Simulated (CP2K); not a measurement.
# SiAsH5F+ (SMILES F[SiH2][AsH3+]): GFN2-xTB

What is the energy difference between two shapes of SiAsH5F+ at GFN2-xTB? 

The results are computed with CP2K 2026.2.

4 further runs of the same task are left out: 2 that didn't finish, 2 set aside as unsound or not needed.

## Step 1: Starting point

SiAsH5F+: 8 atoms, total charge +1, spin state singlet. As SMILES, `F[SiH2][AsH3+]`. The shape comes from GFN2-xTB, which is rough for such elements, and wasn't checked as a minimum.

Bond lengths: F1–Si2 1.588 Å, Si2–As3 2.479 Å, Si2–H4 1.454 Å, Si2–H5 1.454 Å, As3–H6 1.477 Å, As3–H7 1.478 Å, As3–H8 1.477 Å. Some angles: F1–Si2–As3 96.9°, F1–Si2–H4 109.3°, F1–Si2–H5 109.3°, As3–Si2–H4 104.9°, As3–Si2–H5 104.7°, Si2–As3–H6 119.3°, Si2–As3–H7 118.4°, Si2–As3–H8 118.9°, H4–Si2–H5 127.2°, H6–As3–H7 98.7°.

## Step 2: A single-point energy at GFN2-xTB

The input, molecule.xyz:

```xyz
8

F     -1.814290     1.094210    -0.547530
Si    -0.440830     0.602000    -1.175180
As     0.438750    -0.499050     0.864660
H     -0.699030    -0.485660    -2.104380
H      0.430610     1.748000    -1.381900
H      0.650080     0.304980     2.085650
H      1.762160    -1.153030     0.796510
H     -0.327450    -1.611440     1.462170
```

The input, mol.inp:

```
&GLOBAL
    PROJECT mol
    RUN_TYPE ENERGY
    PRINT_LEVEL MEDIUM
&END GLOBAL

&FORCE_EVAL
    METHOD Quickstep
    &DFT
        CHARGE 1
        &QS
            METHOD XTB
            EPS_DEFAULT 1.0E-10
            &XTB
                GFN_TYPE TBLITE
                &TBLITE
                    METHOD GFN2
                &END TBLITE
                CHECK_ATOMIC_CHARGES F
            &END XTB
        &END QS
        &POISSON
            PERIODIC NONE
            POISSON_SOLVER ANALYTIC
        &END POISSON
        &SCF
            SCF_GUESS ATOMIC
            EPS_SCF 1.0E-06
            MAX_SCF 150
            ADDED_MOS 8
            &DIAGONALIZATION
                ALGORITHM STANDARD
            &END DIAGONALIZATION
            &MIXING
                METHOD DIRECT_P_MIXING
                ALPHA 0.4
            &END MIXING
            &SMEAR ON
                METHOD FERMI_DIRAC
                ELECTRONIC_TEMPERATURE [K] 300
            &END SMEAR
        &END SCF
        &PRINT
            &MOMENTS
                PERIODIC F
                REFERENCE COM
                MAX_MOMENT 1
            &END MOMENTS
            &MO ON
                ENERGIES T
                OCCUPATION_NUMBERS T
                NDIGITS 6
                &EACH
                    QS_SCF 0
                &END EACH
                ADD_LAST NUMERIC
            &END MO
            &HIRSHFELD OFF
            &END HIRSHFELD
        &END PRINT
    &END DFT
    &SUBSYS
        &CELL
            ABC 15.6 15.4 16.2
            PERIODIC NONE
        &END CELL
        &TOPOLOGY
            COORD_FILE_NAME molecule.xyz
            COORD_FILE_FORMAT XYZ
            &CENTER_COORDINATES
            &END CENTER_COORDINATES
        &END TOPOLOGY
    &END SUBSYS
&END FORCE_EVAL
```

On the command line:

```
$ OMP_NUM_THREADS=1 cp2k.psmp mol.inp > mol.out
```

Standard output:

```text
CP2K| version string:                                       CP2K version 2026.2
[...]
 GLOBAL| Method name                                                        CP2K
[...]
 GLOBAL| Run type                                                         ENERGY
[...]
                             - Atoms:                                          8
[...]
                             - Spherical basis functions:                     27
[...]
 Number of electrons:                                                         20
[...]
  *** SCF run converged in    18 steps ***
[...]
  Fermi energy:                                                -0.46620563244476
[...]
 TB_DIPOLE| Moment [Debye]          1.86570189      -0.25609782      -2.13948718
 TB_DIPOLE| Derivative [a.u.]       0.00000000       0.00000000       0.00000000
[...]
 ENERGY| Total FORCE_EVAL ( QS ) energy [hartree]            -10.992225769627105
[...]
```

Run time: 0.49 s. Hardware: 1 thread of Arm Neoverse N1, shared host; peak memory 0.14 GiB.

## Step 3: The distorted shape

The input, molecule.xyz:

```xyz
8

F     -1.933755     1.055558    -0.549353
Si    -0.555291     0.713928    -1.169913
As     0.344162    -0.569837     0.862934
H     -0.693578    -0.440468    -2.187787
H      0.556149     1.751311    -1.521345
H      0.647905     0.357609     2.053892
H      1.810191    -1.363910     0.846825
H     -0.205406    -1.468638     1.487798
```

The input, run.inp:

```
&GLOBAL
 PROJECT run
 RUN_TYPE ENERGY
 PRINT_LEVEL MEDIUM
&END GLOBAL

&FORCE_EVAL
 METHOD QS
 &DFT
  CHARGE 1
  MULTIPLICITY 1
  # Quickstep
  &QS
   METHOD XTB
   EPS_DEFAULT 1.0E-10
   &XTB
    GFN_TYPE TBLITE
    &TBLITE
     METHOD GFN2
    &END TBLITE
    CHECK_ATOMIC_CHARGES F
   &END XTB
  &END QS
  # no periodic images
  &POISSON
   PERIODIC NONE
   POISSON_SOLVER ANALYTIC
  &END POISSON
  &SCF
   SCF_GUESS ATOMIC
   EPS_SCF 1.0E-06
   MAX_SCF 150
   ADDED_MOS 8
   &DIAGONALIZATION
    ALGORITHM STANDARD
   &END DIAGONALIZATION
   &MIXING
    METHOD DIRECT_P_MIXING
    ALPHA 0.4
   &END MIXING
   &SMEAR ON
    METHOD FERMI_DIRAC
    ELECTRONIC_TEMPERATURE [K] 300
   &END SMEAR
  &END SCF
  # extra output
  &PRINT
   &MOMENTS
    PERIODIC F
    REFERENCE COM
    MAX_MOMENT 1
   &END MOMENTS
   &MO ON
    ENERGIES T
    OCCUPATION_NUMBERS T
    NDIGITS 6
    &EACH
     QS_SCF 0
    &END EACH
    ADD_LAST NUMERIC
   &END MO
   &HIRSHFELD OFF
   &END HIRSHFELD
  &END PRINT
 &END DFT
 # atoms, cell and kinds
 &SUBSYS
  &CELL
   ABC [angstrom] 15.7 15.2 16.2
   PERIODIC NONE
  &END CELL
  &TOPOLOGY
   COORD_FILE_NAME molecule.xyz
   COORD_FILE_FORMAT XYZ
   &CENTER_COORDINATES
   &END CENTER_COORDINATES
  &END TOPOLOGY
 &END SUBSYS
&END FORCE_EVAL
```

On the command line:

```
$ OMP_NUM_THREADS=1 cp2k.psmp -i run.inp > run.out 2>&1
```

Standard output:

```text
CP2K| version string:                                       CP2K version 2026.2
[...]
 GLOBAL| Method name                                                        CP2K
[...]
 GLOBAL| Run type                                                         ENERGY
[...]
                             - Atoms:                                          8
[...]
                             - Spherical basis functions:                     27
[...]
 Number of electrons:                                                         20
[...]
  *** SCF run converged in    21 steps ***
[...]
  Fermi energy:                                                -0.47056518512358
[...]
 TB_DIPOLE| Moment [Debye]          1.44821237       0.52441232      -2.55725271
 TB_DIPOLE| Derivative [a.u.]       0.00000000       0.00000000       0.00000000
[...]
 ENERGY| Total FORCE_EVAL ( QS ) energy [hartree]            -10.936174584271518
[...]
```

It took 0.51 s on 1 thread of Arm Neoverse N1, shared host; peak memory 0.14 GiB.

## Step 4: What came out

Level: GFN2-xTB.

```
                              quantity         value
             first shape: total energy  -10.99223 Eh
              first shape: HOMO energy     -17.05 eV
              first shape: LUMO energy     -11.79 eV
            first shape: HOMO–LUMO gap       5.26 eV
         distorted shape: total energy  -10.93617 Eh
          distorted shape: HOMO energy     -16.88 eV
          distorted shape: LUMO energy     -11.91 eV
        distorted shape: HOMO–LUMO gap       4.97 eV
energy change with the atoms displaced      1.525 eV
```

With the atoms displaced the energy rises by 1.53 eV (147 kJ/mol).
